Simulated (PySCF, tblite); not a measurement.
**C₃H₅BrFSi radical: geometry, infrared bands and EPR parameters**

What infrared bands and EPR parameters should C₃H₅BrFSi radical (`F[C]1[SiH2]C[C@@H]1Br`) show?

The runs use tblite 0.8.0 and PySCF 2.14.0, with density-fitted response routines of our own; the level of theory stands in each step. All values are computed, except where a source is named. Atoms are numbered from 0 throughout.

**1. The molecule as given**

11 atoms, charge 0, multiplicity 2; geometry from: force field or distance geometry start.

Bonds of the start (Å): F0–C1 1.34, C1–Si2 1.77, Si2–C3 1.86, C3–C4 1.56, C4–Br5 1.94, C4–C1 1.49, Si2–H6 1.48, Si2–H7 1.49, C3–H8 1.09, C3–H9 1.11, C4–H10 1.11.

**2. Relaxing the molecule with GFN2-xTB**

Job settings and geometry (Å):

```
{"job": {"kind": "relax", "xc": "GFN2-xTB", "basis": "xTB"}, "charge": 0, "multiplicity": 2}
F      0.479200     2.375300     0.382900
C      0.206600     1.069000     0.511800
Si    -1.312000     0.288500     0.040500
C     -0.061400    -1.072900    -0.155400
C      1.050900     0.019300    -0.122000
Br     2.600000    -0.436600     0.946500
H     -2.302800     0.076700     1.123900
H     -1.858400     0.787600    -1.249600
H     -0.113400    -1.657800    -1.074500
H     -0.059400    -1.776800     0.703600
H      1.376100     0.330400    -1.133700
```

Started as:

```
OMP_NUM_THREADS=1 python probes_run.py task.json out
```

One launch serves the whole session: the jobs run in the order shown.

**Question.** This job is followed by: GFN2-xTB harmonic vibrations, gas phase; UKS B3LYP, def2-TZVP-core on Br, pcH-1 on C F H Si, non-relativistic, mean-field spin-orbit, GIAO. What will the session give for the following? strongest single infrared mode (GFN2-xTB); zero-point energy (GFN2-xTB); g(iso) (B3LYP); ⟨S²⟩; largest a(iso); potential on the surface of density 0.002 e/bohr³, 1st and 99th percentile.

The runs gave:

```
                                                                  quantity                   value
                                 strongest single infrared mode (GFN2-xTB)   2284 cm⁻¹, 325 km/mol
                                              zero-point energy (GFN2-xTB)           41.7 kcal/mol
                                                            g(iso) (B3LYP)                 2.02180
                                                                      ⟨S²⟩      0.757 (exact 0.75)
                                                            largest a(iso)  79Br on Br5, 159.2 MHz
potential on the surface of density 0.002 e/bohr³, 1st and 99th percentile      -0.89 V and 1.78 V
```

**Reading.** The optimisation took 60 steps and gained 0.543 eV; among the close pairs (by a distance rule), C4–Br5 changed most, from 1.936 to 2.106 Å. No mode is imaginary among the 27: a minimum at this level. The strongest single mode, at 2284 cm⁻¹, moves mainly H6. Unscaled tight-binding wavenumbers are off by several per cent, some by more. Its intensities can rank the bands wrongly. C1 carries the largest spin population, 0.72 e. The isotropic g lies 19.5 ppt above the free-electron value. The hyperfine terms hold no scalar relativity, which the heavier nuclei need. The conformer search (at its own cheap level) found a structure 0.6 kcal/mol lower, so these spectra needn't be the molecule's.

Wall time with 11 atoms in the input: PySCF, 2.7 min, on one thread of Arm Neoverse V1. Time covers all that its run computed. The hosts were shared with other jobs.
